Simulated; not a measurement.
# 8 H2O + 1 HF in a periodic box: molecular dynamics, part 3 of 3

Aim: see how the packed molecules move, order and perhaps react. The start is relaxed first. Runs: 300 steps of 0.5 fs under a Langevin thermostat at 250 K; 400 steps of 0.5 fs under a Nosé-Hoover thermostat at 250 K. The molecules were packed at random to 0.995 g/cm³.

DFT PBE, plane waves, PAW, scalar-relativistic, no spin polarisation.

## 11. Frames from the trajectory

Extended XYZ, with forces in eV/Å:

```xyz
26
Lattice="6.495 0.000 0.000 0.000 6.495 0.000 0.000 0.000 6.495" Properties=species:S:1:pos:R:3:forces:R:3 pbc="T T T" time_fs=50.0 T=227 dE=0.0890
O     1.374    5.023    2.140   -0.003   -0.073    0.324
H     2.296    5.100    1.698   -0.193    0.333    0.216
H     1.019    5.944    2.155    0.351   -0.153   -0.281
O     3.694    2.886    2.188    0.889    0.287   -0.055
H     4.599    3.298    1.971   -1.251   -0.354    0.122
H     3.426    2.527    1.302    0.427    0.182    0.185
O     1.792   -0.268    5.472    0.418   -0.677   -1.767
H     2.383    0.033    4.718   -0.244    0.280    0.487
H     1.467   -1.147    5.118    0.023    0.581    0.645
O     5.659    4.149    7.301    0.093   -0.693   -0.386
H     5.842    3.330    6.809   -0.443   -0.226   -0.301
H     6.558    4.337    7.614    0.682    0.716    0.689
O     3.735    7.403    3.893   -1.817    1.156    1.613
H     3.701    8.252    3.367   -0.196    0.234   -0.724
H     4.397    6.932    3.463    2.035   -1.686   -1.329
O     3.538    5.812    7.407    0.320   -0.017    0.846
H     4.349    5.307    7.188   -0.134   -0.091   -0.117
H     3.057    6.045    6.593   -0.134   -0.088   -0.419
O     3.309    2.357    6.035   -0.327    0.463   -0.089
H     2.643    2.885    5.537    0.502   -0.365    0.128
H     3.751    1.769    5.368   -0.326    0.114    0.122
O     0.833    1.236    0.860    1.871    0.884   -0.482
H     1.255    0.820    0.025   -1.129   -0.013    0.883
H     1.622    1.833    1.056   -1.410   -0.763    0.121
F     1.238    3.856    4.372   -0.165   -0.624    1.173
H     1.326    4.259    3.507    0.161    0.593   -1.606
26
Lattice="6.495 0.000 0.000 0.000 6.495 0.000 0.000 0.000 6.495" Properties=species:S:1:pos:R:3:forces:R:3 pbc="T T T" time_fs=100.0 T=262 dE=0.1805
O     1.296    5.005    2.145    0.649   -0.961    0.208
H     2.246    5.195    1.791    0.003   -0.483    0.053
H     0.917    5.892    2.161   -0.633    0.855   -0.072
O     3.605    2.801    2.245   -0.597   -0.646   -1.395
H     4.465    3.236    2.248    0.671    0.340    0.178
H     3.557    2.646    1.245   -0.207    0.016    0.938
O     1.934   -0.096    5.207    0.334    1.369    0.925
H     2.587    0.373    4.594   -0.424   -1.191    0.333
H     1.568   -0.917    4.863   -0.020   -0.622   -0.691
O     5.659    3.992    7.166    0.954    0.242   -0.029
H     5.567    3.349    6.423    0.260    0.537    0.548
H     6.622    4.221    7.361   -1.220   -0.461   -0.300
O     4.052    7.362    3.917    1.468   -1.438   -0.664
H     3.801    7.883    3.103    0.327    0.442   -0.153
H     4.808    6.738    3.609   -1.788    1.423    0.777
O     3.445    5.630    7.503   -0.840    0.877    0.212
H     4.248    5.192    7.231    1.446   -1.012    0.034
H     3.004    5.816    6.655   -0.435    0.567   -0.607
O     3.549    2.760    5.961    0.051   -0.492   -0.506
H     2.846    3.361    5.696   -0.449    0.395   -0.184
H     3.627    2.169    5.172    0.344   -0.052    0.547
O     0.549    1.046    1.210   -1.174   -1.400   -1.302
H     0.809    0.771    0.274    0.216    0.529    1.191
H     1.245    1.542    1.612    1.145    0.800    0.089
F     1.134    3.926    4.329    0.272    0.279   -1.063
H     1.280    4.288    3.310   -0.356    0.089    0.933
26
Lattice="6.495 0.000 0.000 0.000 6.495 0.000 0.000 0.000 6.495" Properties=species:S:1:pos:R:3:forces:R:3 pbc="T T T" time_fs=150.0 T=337 dE=0.1568
O     1.238    4.917    2.125    0.199    0.339    0.303
H     2.198    4.971    1.827    0.254    0.080   -0.585
H     0.932    5.880    2.040    0.069   -0.163    0.241
O     3.577    2.556    2.072    0.192   -0.074    0.652
H     4.281    3.133    1.710   -0.052   -0.071   -0.429
H     3.142    2.169    1.297    0.184    0.057   -0.242
O     2.004    0.083    5.329    1.306    0.393   -1.057
H     2.835    0.339    4.790   -0.855    0.166    0.774
H     1.671   -0.611    4.736   -0.440   -0.510    0.334
O     5.706    3.990    7.217   -0.115    0.053    1.800
H     5.776    4.043    6.264    0.520    0.191   -0.547
H     6.447    4.454    7.745   -0.384   -0.771   -1.411
O     4.387    7.319    3.979   -0.293    0.424    0.624
H     4.266    7.906    3.191   -0.371   -0.072   -0.406
H     5.009    6.625    3.763    0.332   -0.354   -0.284
O     3.487    5.676    7.420   -0.073    0.203    2.256
H     4.220    5.072    7.268    0.638   -0.518   -0.362
H     3.066    5.899    6.599   -0.782    0.245   -1.540
O     3.549    3.089    5.636   -1.287    0.714   -0.300
H     2.748    3.204    5.042    0.930   -0.123    0.644
H     4.137    2.484    5.180    0.158   -0.607   -0.435
O     0.310    0.734    1.578   -0.801    0.421    2.192
H     0.458    1.021    0.706    0.587    0.399   -2.460
H    -0.107    1.523    1.986    0.230   -0.512    0.062
F     1.043    4.003    4.323    0.149    0.224   -0.725
H     1.174    4.362    3.299   -0.295   -0.134    0.902
26
Lattice="6.495 0.000 0.000 0.000 6.495 0.000 0.000 0.000 6.495" Properties=species:S:1:pos:R:3:forces:R:3 pbc="T T T" time_fs=200.0 T=246 dE=0.1963
O     1.394    4.830    2.229   -0.157    0.222   -0.585
H     2.257    4.909    1.737    0.524    0.159    0.128
H     1.043    5.765    2.159   -0.322   -0.179    0.181
O     3.753    2.166    1.810    0.097    1.194   -1.472
H     4.380    2.881    1.435   -0.449   -1.024    0.699
H     3.215    1.951    1.005    0.447    0.001    0.867
O     2.004    0.159    5.523   -0.759   -0.557   -0.216
H     2.361    0.552    4.701   -0.114   -0.142    0.292
H     1.428   -0.613    5.248    0.646    0.647   -0.040
O     5.642    3.884    7.218    1.195   -0.625   -1.202
H     5.713    3.472    6.304   -0.156    0.713    1.094
H     6.599    3.948    7.541   -1.248    0.082   -0.051
O     4.578    7.381    3.999   -0.281    0.011   -0.071
H     4.300    7.822    3.149    0.021   -0.107   -0.076
H     4.293    6.459    3.883    0.116    0.022    0.107
O     3.567    5.785    7.539    1.344   -1.647    0.941
H     4.193    5.072    7.214   -0.287    0.677    0.409
H     3.130    6.071    6.741   -0.798    0.684   -1.419
O     3.461    3.311    5.193    1.470   -0.661    0.448
H     2.594    3.441    4.815   -0.963    0.098   -0.315
H     3.837    2.490    4.785   -0.345    0.420    0.224
O     0.079    0.845    1.749    0.641   -0.371   -1.634
H     0.286    0.940    0.761   -0.352   -0.197    1.549
H    -0.842    0.511    1.765    0.085    0.223   -0.098
F     0.972    4.137    4.444    0.344   -0.078   -0.348
H     1.301    4.302    3.438   -0.700    0.434    0.587
```

Reading of run 2. Against a set 250 K the second half averages 298 K with a spread of 31 K (in equilibrium 26 atoms would scatter by about 41 K, over a far longer run). The conserved energy strays from its start by at most 0.16 meV/atom, 0.5 % of the mean kinetic energy, so a step of 0.5 fs is short enough over this time. Over the second half H atoms stand 0.8 Å (root mean square) from where they began, and the farthest move is 2.9 Å.

## 12. What came out

This closing draws on all 3 parts.

| quantity | value |
| --- | --- |
| relaxation of the start | 14 moves, 4.773 eV lower |
| run 1: length | 300 steps of 0.5 fs |
| run 1: temperature, first and last step | 240 and 220 K |
| run 1: temperature, second half | mean 208 K, from 164 to 269 K |
| run 1: potential energy, second half | +23 meV/atom from this run's first step |
| run 1: mean square displacement, second half | H 0.244, O 0.100, F 0.073 Å² |
| run 2: length | 400 steps of 0.5 fs |
| run 2: temperature, first and last step | 250 and 246 K |
| run 2: temperature, second half | mean 298 K, from 235 to 376 K |
| run 2: potential energy, second half | +7 meV/atom from this run's first step |
| run 2: largest change of the conserved energy | 0.16 meV/atom |
| run 2: mean square displacement, second half | H 0.694, O 0.482, F 0.190 Å² |

What this shows: Mean temperatures of the second halves: 208 K, 298 K. In the last run: over the second half H atoms stand 0.8 Å (root mean square) from where they began, and the farthest move is 2.9 Å. Averages from a run of 200 fs with 26 atoms are rough. The nuclei move classically, without zero-point motion, which matters most for hydrogen. The settings are cheap ones for dynamics (low accuracy level or one k-point).

Wall time of the runs with 26 atoms in the input: PBE relaxation, 36 s; PBE dynamics run (2 runs), 7.4 to 8.3 min each. They ran on one thread of Arm Neoverse V1. Launch command: `dft run input.yaml --threads 1 --pin off --max-ram 3072MiB --backend cpu --events-out ev --progress --plain --runs-dir out`. This isn't a like-for-like benchmark. The hosts were shared, and the program was a development build.
